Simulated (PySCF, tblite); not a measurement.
# C6H10AsN: infrared bands, NMR shifts, spin-spin couplings, electronic excitations and core binding energies in gas and solvents, part 3 of 4

tblite 0.8.0 and PySCF 2.14.0. Atoms count from 0. The steps go on from the part before.

### 9 Core holes by ΔSCF: SCAN, X2C

The job: settings as JSON, then the geometry in Å.

```
{"job": {"kind": "xps"}, "charge": 0, "multiplicity": 1}
N     -3.744416     0.767020    -0.678825
C     -2.936145     0.161970    -0.112290
C     -1.889538    -0.577804     0.588113
C     -0.540552     0.143026     0.551727
C     -0.024350     0.415517    -0.864314
C      1.485767     0.605299    -0.819076
C      2.079826    -0.588109    -0.080980
As     0.894280    -0.933703     1.469976
H     -2.223567    -0.740757     1.625387
H     -1.809218    -1.577399     0.127329
H     -0.631353     1.090939     1.103272
H     -0.258603    -0.453408    -1.506618
H     -0.539695     1.280495    -1.312413
H      1.725142     1.535969    -0.275774
H      1.907089     0.710924    -1.832854
H      3.117543    -0.437150     0.249430
H      2.061248    -1.492403    -0.710331
H      1.416018     0.243775     2.290361
```

Method: delta-SCF UKS SCAN, pcX-2 on the ionised atom, pcseg-1 elsewhere, spin-free X2C.

Standard output:

```text
ground state, core basis on atom 0 (N), 206 functions
  cycle   1  E = -2544.66284663  |g| = 5.76e-01
  cycle   2  E = -2544.42007132  |g| = 1.16e+00
  cycle   3  E = -2544.72799891  |g| = 3.14e-01
  cycle   4  E = -2544.74941483  |g| = 8.24e-02
  cycle   5  E = -2544.75108329  |g| = 2.58e-02
  cycle   6  E = -2544.75125819  |g| = 6.62e-03
  cycle   7  E = -2544.75126482  |g| = 3.06e-03
  cycle   8  E = -2544.75127107  |g| = 1.21e-03
  cycle   9  E = -2544.75126744  |g| = 3.54e-04
  E(ground) = -2544.66845405 Eh
hole in N 1s of atom 0
  cycle   1  E = -2529.16678649  |g| = 1.84e+00
  cycle   2  E = -2523.98663305  |g| = 2.83e+00
  cycle   3  E = -2523.20919965  |g| = 2.40e+00
  cycle   4  E = -2529.69616343  |g| = 6.09e-01
  cycle   5  E = -2529.49275806  |g| = 9.81e-01
  cycle   6  E = -2529.86864439  |g| = 8.47e-02
  cycle   7  E = -2529.87169891  |g| = 5.51e-02
  cycle   8  E = -2529.87336832  |g| = 1.66e-02
  cycle   9  E = -2529.87358842  |g| = 8.26e-03
  cycle  10  E = -2529.87366132  |g| = 5.06e-03
  cycle  11  E = -2529.87369913  |g| = 3.42e-03
  cycle  12  E = -2529.87370678  |g| = 1.40e-03
  cycle  13  E = -2529.87370805  |g| = 5.54e-04
  cycle  14  E = -2529.87370877  |g| = 1.54e-04
  E(ion) = -2529.79058301 Eh   <S^2> = 0.8088   hole on atom = 1.000   binding energy = 404.847 eV
ground state, core basis on atom 1 (C), 206 functions
  cycle   1  E = -2544.74147541  |g| = 5.80e-02
  cycle   2  E = -2544.74114153  |g| = 4.27e-02
  cycle   3  E = -2544.74065523  |g| = 6.30e-02
  cycle   4  E = -2544.74153473  |g| = 7.46e-03
  cycle   5  E = -2544.74155048  |g| = 1.05e-03
  cycle   6  E = -2544.74155078  |g| = 2.89e-04
  E(ground) = -2544.66225367 Eh
hole in C 1s of atom 1
  cycle   1  E = -2533.46093046  |g| = 1.50e+00
  cycle   2  E = -2527.34659710  |g| = 2.92e+00
  cycle   3  E = -2529.18952937  |g| = 1.91e+00
  cycle   4  E = -2533.59482995  |g| = 9.76e-01
  cycle   5  E = -2532.22437899  |g| = 1.35e+00
  cycle   6  E = -2533.99656403  |g| = 1.53e-01
  cycle   7  E = -2533.99291473  |g| = 1.54e-01
  cycle   8  E = -2534.00802336  |g| = 3.09e-02
  cycle   9  E = -2534.00859215  |g| = 1.57e-02
  cycle  10  E = -2534.00878213  |g| = 8.16e-03
  cycle  11  E = -2534.00886349  |g| = 5.57e-03
  cycle  12  E = -2534.00891625  |g| = 2.65e-03
  cycle  13  E = -2534.00892772  |g| = 1.95e-03
  cycle  14  E = -2534.00893201  |g| = 7.68e-04
  cycle  15  E = -2534.00893249  |g| = 8.37e-04
  cycle  16  E = -2534.00893048  |g| = 1.21e-04
  E(ion) = -2533.92754294 Eh   <S^2> = 0.8186   hole on atom = 1.000   binding energy = 292.106 eV
ground state, core basis on atom 2 (C), 206 functions
  cycle   1  E = -2544.73757053  |g| = 6.12e-02
  cycle   2  E = -2544.73669416  |g| = 6.72e-02
  cycle   3  E = -2544.73692468  |g| = 5.92e-02
  cycle   4  E = -2544.73771097  |g| = 9.47e-03
  cycle   5  E = -2544.73772928  |g| = 7.46e-04
  cycle   6  E = -2544.73773014  |g| = 2.72e-04
  E(ground) = -2544.65607635 Eh
hole in C 1s of atom 2
  cycle   1  E = -2533.43568894  |g| = 1.51e+00
  cycle   2  E = -2531.28669414  |g| = 2.47e+00
  cycle   3  E = -2533.58265929  |g| = 9.19e-01
  cycle   4  E = -2533.79282845  |g| = 6.60e-01
  cycle   5  E = -2533.98891469  |g| = 1.64e-01
  cycle   6  E = -2534.00111912  |g| = 6.08e-02
  cycle   7  E = -2534.00280478  |g| = 2.05e-02
  cycle   8  E = -2534.00302778  |g| = 8.83e-03
  cycle   9  E = -2534.00308389  |g| = 3.02e-03
  cycle  10  E = -2534.00310042  |g| = 2.30e-03
  cycle  11  E = -2534.00310797  |g| = 1.20e-03
  cycle  12  E = -2534.00311180  |g| = 8.03e-04
  cycle  13  E = -2534.00311132  |g| = 4.43e-04
  E(ion) = -2533.92022757 Eh   <S^2> = 0.7709   hole on atom = 1.000   binding energy = 292.137 eV
ground state, core basis on atom 3 (C), 206 functions
  cycle   1  E = -2544.73860398  |g| = 5.84e-02
  cycle   2  E = -2544.73857663  |g| = 2.05e-02
  cycle   3  E = -2544.73859096  |g| = 1.94e-02
  cycle   4  E = -2544.73867824  |g| = 3.35e-03
  cycle   5  E = -2544.73867973  |g| = 8.31e-04
  cycle   6  E = -2544.73868122  |g| = 4.84e-04
  E(ground) = -2544.65706299 Eh
hole in C 1s of atom 3
  cycle   1  E = -2533.45594818  |g| = 1.53e+00
  cycle   2  E = -2532.02854721  |g| = 2.26e+00
  cycle   3  E = -2533.90143989  |g| = 5.64e-01
  cycle   4  E = -2533.83117850  |g| = 6.74e-01
  cycle   5  E = -2534.04335631  |g| = 1.40e-01
  cycle   6  E = -2534.05214497  |g| = 3.35e-02
  cycle   7  E = -2534.05268239  |g| = 1.45e-02
  cycle   8  E = -2534.05279898  |g| = 4.98e-03
  cycle   9  E = -2534.05281276  |g| = 2.03e-03
  cycle  10  E = -2534.05281647  |g| = 9.69e-04
  cycle  11  E = -2534.05281908  |g| = 3.52e-04
  E(ion) = -2533.97005498 Eh   <S^2> = 0.7744   hole on atom = 1.000   binding energy = 290.808 eV
ground state, core basis on atom 4 (C), 206 functions
  cycle   1  E = -2544.73762546  |g| = 5.79e-02
  cycle   2  E = -2544.73754433  |g| = 2.45e-02
  cycle   3  E = -2544.73740357  |g| = 3.43e-02
  cycle   4  E = -2544.73765374  |g| = 1.37e-02
  cycle   5  E = -2544.73769580  |g| = 1.32e-03
  cycle   6  E = -2544.73769845  |g| = 2.62e-04
  E(ground) = -2544.65604272 Eh
hole in C 1s of atom 4
  cycle   1  E = -2533.47604258  |g| = 1.52e+00
  cycle   2  E = -2532.55681110  |g| = 1.98e+00
  cycle   3  E = -2533.97541365  |g| = 4.03e-01
  cycle   4  E = -2533.97749306  |g| = 3.87e-01
  cycle   5  E = -2534.04219089  |g| = 1.33e-01
  cycle   6  E = -2534.04916412  |g| = 4.81e-02
  cycle   7  E = -2534.05029387  |g| = 9.19e-03
  cycle   8  E = -2534.05033615  |g| = 4.52e-03
  cycle   9  E = -2534.05034912  |g| = 1.64e-03
  cycle  10  E = -2534.05035135  |g| = 9.85e-04
  cycle  11  E = -2534.05035212  |g| = 5.00e-04
  E(ion) = -2533.96768445 Eh   <S^2> = 0.7690   hole on atom = 1.000   binding energy = 290.845 eV
ground state, core basis on atom 5 (C), 206 functions
  cycle   1  E = -2544.73783513  |g| = 5.86e-02
  cycle   2  E = -2544.73778196  |g| = 2.46e-02
  cycle   3  E = -2544.73779789  |g| = 2.32e-02
  cycle   4  E = -2544.73790935  |g| = 9.49e-03
  cycle   5  E = -2544.73793198  |g| = 9.68e-04
  cycle   6  E = -2544.73793178  |g| = 3.16e-04
  E(ground) = -2544.65623447 Eh
hole in C 1s of atom 5
  cycle   1  E = -2533.47697630  |g| = 1.51e+00
  cycle   2  E = -2532.60520319  |g| = 1.95e+00
  cycle   3  E = -2533.98900608  |g| = 3.61e-01
  cycle   4  E = -2534.03376407  |g| = 1.65e-01
  cycle   5  E = -2534.04699742  |g| = 6.62e-02
  cycle   6  E = -2534.04879700  |g| = 2.91e-02
  cycle   7  E = -2534.04904000  |g| = 1.92e-02
  cycle   8  E = -2534.04920353  |g| = 4.95e-03
  cycle   9  E = -2534.04921813  |g| = 1.96e-03
  cycle  10  E = -2534.04922043  |g| = 1.09e-03
  cycle  11  E = -2534.04921938  |g| = 5.54e-04
  cycle  12  E = -2534.04922033  |g| = 1.13e-04
  E(ion) = -2533.96655556 Eh   <S^2> = 0.7697   hole on atom = 1.000   binding energy = 290.881 eV
ground state, core basis on atom 6 (C), 206 functions
  cycle   1  E = -2544.73828805  |g| = 5.82e-02
  cycle   2  E = -2544.73823905  |g| = 2.29e-02
  cycle   3  E = -2544.73824966  |g| = 2.18e-02
  cycle   4  E = -2544.73836545  |g| = 4.29e-03
  cycle   5  E = -2544.73836986  |g| = 1.36e-03
  cycle   6  E = -2544.73836905  |g| = 3.85e-04
  E(ground) = -2544.65696625 Eh
hole in C 1s of atom 6
  cycle   1  E = -2533.47348059  |g| = 1.52e+00
  cycle   2  E = -2532.50621916  |g| = 1.99e+00
  cycle   3  E = -2533.99557497  |g| = 3.76e-01
  cycle   4  E = -2534.04969792  |g| = 1.47e-01
  cycle   5  E = -2534.05884390  |g| = 7.63e-02
  cycle   6  E = -2534.06122010  |g| = 3.35e-02
  cycle   7  E = -2534.06155061  |g| = 2.09e-02
  cycle   8  E = -2534.06176086  |g| = 4.80e-03
  cycle   9  E = -2534.06177420  |g| = 1.56e-03
  cycle  10  E = -2534.06177632  |g| = 8.68e-04
  cycle  11  E = -2534.06177879  |g| = 3.21e-04
  E(ion) = -2533.97932324 Eh   <S^2> = 0.7727   hole on atom = 1.000   binding energy = 290.553 eV
```

Run time: 93 s. Hardware: 1 thread of Arm Neoverse V2, shared host; peak memory 0.87 GiB.

Binding energies by hole, beside the orbital energy of the ground state; the difference holds orbital relaxation and, for a density functional, its self-interaction error:

| hole | stands for | environment | ΔSCF (eV) | −ε (eV) | ⟨S²⟩ |
| --- | --- | --- | --- | --- | --- |
| N1s on N0 | N0 | nitrile nitrogen | 404.85 | 385.9 | 0.809 |
| C1s on C1 | C1 | nitrile carbon | 292.11 | 274.6 | 0.819 |
| C1s on C2 | C2 | sp3 CH2 α to a nitrile | 292.14 | 275.2 | 0.771 |
| C1s on C3 | C3 | sp3 CH bonded to As | 290.81 | 274.7 | 0.774 |
| C1s on C4 | C4 | sp3 CH2 in a ring | 290.85 | 274.1 | 0.769 |
| C1s on C5 | C5 | sp3 CH2 in a ring | 290.88 | 274.1 | 0.770 |
| C1s on C6 | C6 | sp3 CH2 bonded to As | 290.55 | 274.2 | 0.773 |

### 10 NMR shieldings: PBE0/pcSseg-1 in acetonitrile

Settings changed since step 9:

```diff
@@ -1,2 +1,2 @@
-{"job": {"kind": "xps"}, "charge": 0, "multiplicity": 1}
+{"job": {"kind": "nmr", "xc": "PBE0", "basis": "pcSseg-1", "solvent": "acetonitrile", "pop": true}, "charge": 0, "multiplicity": 1}
 N     -3.744416     0.767020    -0.678825
```

Level: GIAO PBE0/pcSseg-1 NMR shielding, non-relativistic, IEF-PCM acetonitrile.

Standard output:

```text
coarse grid: 68256 points
cycle   1  E = -2524.3246962358  dE =  1.392e-02  |g| = 8.066e-01  |ddm| = 3.980e+00
cycle   2  E = -2524.2334711504  dE =  9.123e-02  |g| = 9.329e-01  |ddm| = 1.097e+00
cycle   3  E = -2524.3685248913  dE = -1.351e-01  |g| = 3.260e-01  |ddm| = 8.174e-01
cycle   4  E = -2524.3896313145  dE = -2.111e-02  |g| = 8.567e-02  |ddm| = 2.342e-01
cycle   5  E = -2524.3909465315  dE = -1.315e-03  |g| = 1.692e-02  |ddm| = 7.787e-02
cycle   6  E = -2524.3910189578  dE = -7.243e-05  |g| = 3.897e-03  |ddm| = 1.617e-02
cycle   7  E = -2524.3910218392  dE = -2.881e-06  |g| = 9.066e-04  |ddm| = 4.573e-03
final grid: 145040 points
cycle   8  E = -2524.3910229004  dE = -7.948e-08  |g| = 1.081e-03  |ddm| = 3.288e-03
cycle   9  E = -2524.3910227162  dE =  1.842e-07  |g| = 1.456e-03  |ddm| = 2.267e-03
cycle  10  E = -2524.3910231425  dE = -4.263e-07  |g| = 2.255e-04  |ddm| = 1.179e-03
cycle  11  E = -2524.3910231530  dE = -1.053e-08  |g| = 4.238e-05  |ddm| = 1.716e-04
cycle  12  E = -2524.3910231534  dE = -3.756e-10  |g| = 1.379e-05  |ddm| = 4.856e-05
converged SCF energy = -2524.3910231534

GIAO shielding tensors (ppm)
atom      isotropic    diamagn.    paramagn.     s11        s22        s33       span
  0 N      -14.688     341.707    -356.395   -175.863   -171.318    303.116    478.979
  1 C       53.570     258.427    -204.856    -68.005    -62.824    291.540    359.546
  2 C      160.989     246.940     -85.951    143.386    159.680    179.900     36.514
  3 C      149.595     248.458     -98.864    114.660    162.553    171.571     56.912
  4 C      145.476     249.026    -103.550    119.225    153.540    163.661     44.436
  5 C      148.722     247.315     -98.593    121.069    157.301    167.795     46.726
  6 C      157.644     249.164     -91.519    129.261    162.884    180.788     51.526
  7 As    1451.343    2874.347   -1423.004   1187.536   1550.119   1616.374    428.838
  8 H       28.389      26.040       2.350     21.561     28.680     34.927     13.366
  9 H       28.896      27.664       1.232     23.522     29.648     33.518      9.996
 10 H       28.638      32.574      -3.936     23.710     27.700     34.505     10.795
 11 H       30.245      32.310      -2.065     25.385     29.368     35.981     10.596
 12 H       28.871      32.257      -3.386     23.174     28.041     35.399     12.225
 13 H       29.671      30.967      -1.296     25.272     27.074     36.668     11.396
 14 H       28.989      29.233      -0.244     23.096     26.378     37.493     14.397
 15 H       29.333      28.924       0.410     23.676     26.307     38.017     14.342
 16 H       29.706      29.790      -0.084     24.288     27.165     37.664     13.376
 17 H       27.678      30.095      -2.417     21.226     23.208     38.600     17.374
```

Run time: 35 s. Hardware: 1 thread of Arm Neoverse V2, shared host; peak memory 1.3 GiB.

This run: δ C1 131.9, C4 40.0, C5 36.7, C3 35.9, H17 3.56, H8 2.85 ppm.

### 11 Shielding tensors: PBE0/pcSseg-1 in chloroform

Settings changed since step 10:

```diff
@@ -1,2 +1,2 @@
-{"job": {"kind": "nmr", "xc": "PBE0", "basis": "pcSseg-1", "solvent": "acetonitrile", "pop": true}, "charge": 0, "multiplicity": 1}
+{"job": {"kind": "nmr", "xc": "PBE0", "basis": "pcSseg-1", "solvent": "chloroform", "pop": false}, "charge": 0, "multiplicity": 1}
 N     -3.744416     0.767020    -0.678825
```

With the program's defaults for keys left out, this is: GIAO PBE0/pcSseg-1 NMR shielding, non-relativistic, IEF-PCM chloroform.

Standard output:

```text
coarse grid: 68256 points
cycle   1  E = -2524.3198899269  dE =  1.857e-02  |g| = 8.097e-01  |ddm| = 3.980e+00
cycle   2  E = -2524.2164519419  dE =  1.034e-01  |g| = 9.642e-01  |ddm| = 1.125e+00
cycle   3  E = -2524.3627899144  dE = -1.463e-01  |g| = 3.447e-01  |ddm| = 8.600e-01
cycle   4  E = -2524.3864545110  dE = -2.366e-02  |g| = 8.809e-02  |ddm| = 2.469e-01
cycle   5  E = -2524.3878571247  dE = -1.403e-03  |g| = 1.837e-02  |ddm| = 8.298e-02
cycle   6  E = -2524.3879434805  dE = -8.636e-05  |g| = 4.126e-03  |ddm| = 1.780e-02
cycle   7  E = -2524.3879466431  dE = -3.163e-06  |g| = 9.694e-04  |ddm| = 4.799e-03
final grid: 145040 points
cycle   8  E = -2524.3879476881  dE = -5.652e-08  |g| = 1.190e-03  |ddm| = 3.422e-03
cycle   9  E = -2524.3879474102  dE =  2.779e-07  |g| = 1.686e-03  |ddm| = 2.562e-03
cycle  10  E = -2524.3879479764  dE = -5.661e-07  |g| = 3.049e-04  |ddm| = 1.359e-03
cycle  11  E = -2524.3879479959  dE = -1.955e-08  |g| = 4.577e-05  |ddm| = 2.290e-04
cycle  12  E = -2524.3879479964  dE = -4.643e-10  |g| = 1.479e-05  |ddm| = 5.641e-05
converged SCF energy = -2524.3879479964

GIAO shielding tensors (ppm)
atom      isotropic    diamagn.    paramagn.     s11        s22        s33       span
  0 N      -20.885     340.999    -361.883   -184.530   -180.161    302.037    486.567
  1 C       55.332     258.493    -203.161    -65.657    -60.225    291.878    357.535
  2 C      160.744     246.750     -86.006    143.587    159.211    179.434     35.847
  3 C      149.662     248.479     -98.817    114.721    162.438    171.828     57.107
  4 C      145.267     248.821    -103.554    119.165    153.253    163.384     44.219
  5 C      148.547     247.271     -98.725    120.953    156.988    167.698     46.745
  6 C      157.512     249.165     -91.653    129.287    162.565    180.686     51.399
  7 As    1451.442    2874.166   -1422.724   1186.934   1553.116   1614.276    427.343
  8 H       28.494      26.197       2.297     21.690     28.798     34.995     13.305
  9 H       29.025      27.790       1.235     23.677     29.794     33.603      9.926
 10 H       28.694      32.600      -3.906     23.774     27.762     34.546     10.772
 11 H       30.308      32.295      -1.988     25.435     29.438     36.051     10.617
 12 H       28.803      32.129      -3.326     23.105     27.955     35.349     12.243
 13 H       29.689      30.949      -1.260     25.293     27.094     36.681     11.389
 14 H       28.988      29.220      -0.232     23.099     26.373     37.492     14.394
 15 H       29.346      28.946       0.400     23.707     26.322     38.009     14.302
 16 H       29.749      29.815      -0.066     24.337     27.214     37.696     13.359
 17 H       27.701      30.066      -2.366     21.247     23.255     38.600     17.353
```

Wall time 32 s (1 thread of Arm Neoverse V2, shared host); peak memory 1.2 GiB.

In short: δ C1 129.8, C4 39.9, C5 36.6, C3 35.5, H17 3.55, H8 2.75 ppm.

### 12 TDDFT and polarisability: CAM-B3LYP/def2-SVPD in acetonitrile

Settings changed since step 11:

```diff
@@ -1,2 +1,2 @@
-{"job": {"kind": "nmr", "xc": "PBE0", "basis": "pcSseg-1", "solvent": "chloroform", "pop": false}, "charge": 0, "multiplicity": 1}
+{"job": {"kind": "uv", "xc": "CAM-B3LYP", "basis": "def2-SVPD", "solvent": "acetonitrile", "nstates": 6, "ntriplets": 0}, "charge": 0, "multiplicity": 1}
 N     -3.744416     0.767020    -0.678825
```

Level: TDDFT CAM-B3LYP/def2-SVPD, vertical, IEF-PCM acetonitrile (non-equilibrium linear response), core orbitals frozen in the response.

Standard output:

```text
coarse grid: 68256 points
cycle   1  E = -2524.7064809261  dE =  2.522e-01  |g| = 4.928e-01  |ddm| = 6.360e+00
cycle   2  E = -2524.6544667371  dE =  5.201e-02  |g| = 7.287e-01  |ddm| = 1.562e+00
cycle   3  E = -2524.7637350571  dE = -1.093e-01  |g| = 7.751e-02  |ddm| = 8.581e-01
cycle   4  E = -2524.7647219365  dE = -9.869e-04  |g| = 4.022e-02  |ddm| = 1.433e-01
cycle   5  E = -2524.7650310482  dE = -3.091e-04  |g| = 5.426e-03  |ddm| = 7.338e-02
cycle   6  E = -2524.7650401443  dE = -9.096e-06  |g| = 1.869e-03  |ddm| = 1.601e-02
final grid: 145040 points
cycle   7  E = -2524.7650161014  dE = -3.217e-07  |g| = 1.846e-03  |ddm| = 1.079e-02
cycle   8  E = -2524.7650159514  dE =  1.500e-07  |g| = 2.023e-03  |ddm| = 6.320e-03
cycle   9  E = -2524.7650169541  dE = -1.003e-06  |g| = 2.094e-04  |ddm| = 3.231e-03
cycle  10  E = -2524.7650169631  dE = -9.017e-09  |g| = 6.625e-05  |ddm| = 3.063e-04
cycle  11  E = -2524.7650169644  dE = -1.364e-09  |g| = 2.842e-05  |ddm| = 2.323e-04
cycle  12  E = -2524.7650169647  dE = -2.510e-10  |g| = 3.779e-06  |ddm| = 1.329e-04
converged SCF energy = -2524.7650169647

Static polarisability (au): isotropic 146.109, principal 126.484 142.456 169.387

Singlet excitations
state   eV       nm        f      main configurations
  1   6.1207    202.6   0.14049   H->L+1 0.49, H->L 0.41
  2   6.1998    200.0   0.06491   H->L 0.46, H->L+1 0.42
  3   7.0053    177.0   0.19846   H->L+2 0.52, H->L+6 0.20, H->L+4 0.15
  4   7.4932    165.5   0.02821   H-1->L 0.64, H-1->L+1 0.15
  5   7.6347    162.4   0.00804   H->L+3 0.40, H->L+4 0.30, H-1->L+1 0.09
  6   7.6842    161.3   0.01717   H-4->L 0.11, H-5->L+3 0.10, H-4->L+2 0.09
```

It took 69 s on 1 thread of Arm Neoverse V2, shared host; peak memory 1.5 GiB.

This run: HOMO -8.22 eV, LUMO 1.07 eV; lowest singlet 6.12 eV.

### 13 Run by run: NMR shifts

Shifts (ppm) of some atoms, chosen among heavy atoms and hydrogens apart, with basis size and wall time:

| run | C1 | C3 | C6 | H8 | H9 | N0 | As7 | functions | time |
| --- | --- | --- | --- | --- | --- | --- | --- | --- | --- |
| PBE0/pcSseg-1 | 124.4 | 34.8 | 27.0 | 2.51 | 1.95 | 303.7 | 458 | 210 | 43 s |
| CAM-B3LYP/pcSseg-1 | 126.1 | 34.3 | 26.4 | 2.40 | 1.87 | 308.9 | 471 | 210 | 44 s |
| PBE0/pcSseg-1 in acetonitrile | 131.9 | 35.9 | 27.8 | 2.85 | 2.34 | 283.2 | 464 | 210 | 35 s |
| PBE0/pcSseg-1 in chloroform | 129.8 | 35.5 | 27.7 | 2.75 | 2.22 | 288.7 | 463 | 210 | 32 s |

The continuum's effect on the ground state:

| solvent | ε | polarisation energy (Eh) | μ (D) |
| --- | --- | --- | --- |
| chloroform | 4.71 | -0.0095 | 4.37 |
| acetonitrile | 35.69 | -0.0137 | 4.59 |

### 14 Comparing the runs: electronic excitations

Excitations and ground-state properties, with basis size and wall time:

| run | lowest singlet (eV) | brightest (eV) | f | gap (eV) | α (Å³) | μ (D) | functions | time |
| --- | --- | --- | --- | --- | --- | --- | --- | --- |
| CAM-B3LYP/def2-SVPD | 6.12 | 7.07 | 0.117 | 9.23 | 15.20 | 3.78 | 258 | 2.8 min |
| CAM-B3LYP/def2-SVPD in acetonitrile | 6.12 | 7.01 | 0.198 | 9.29 | 21.65 | 4.70 | 258 | 69 s |

(Part 3 of 4 ends here.)
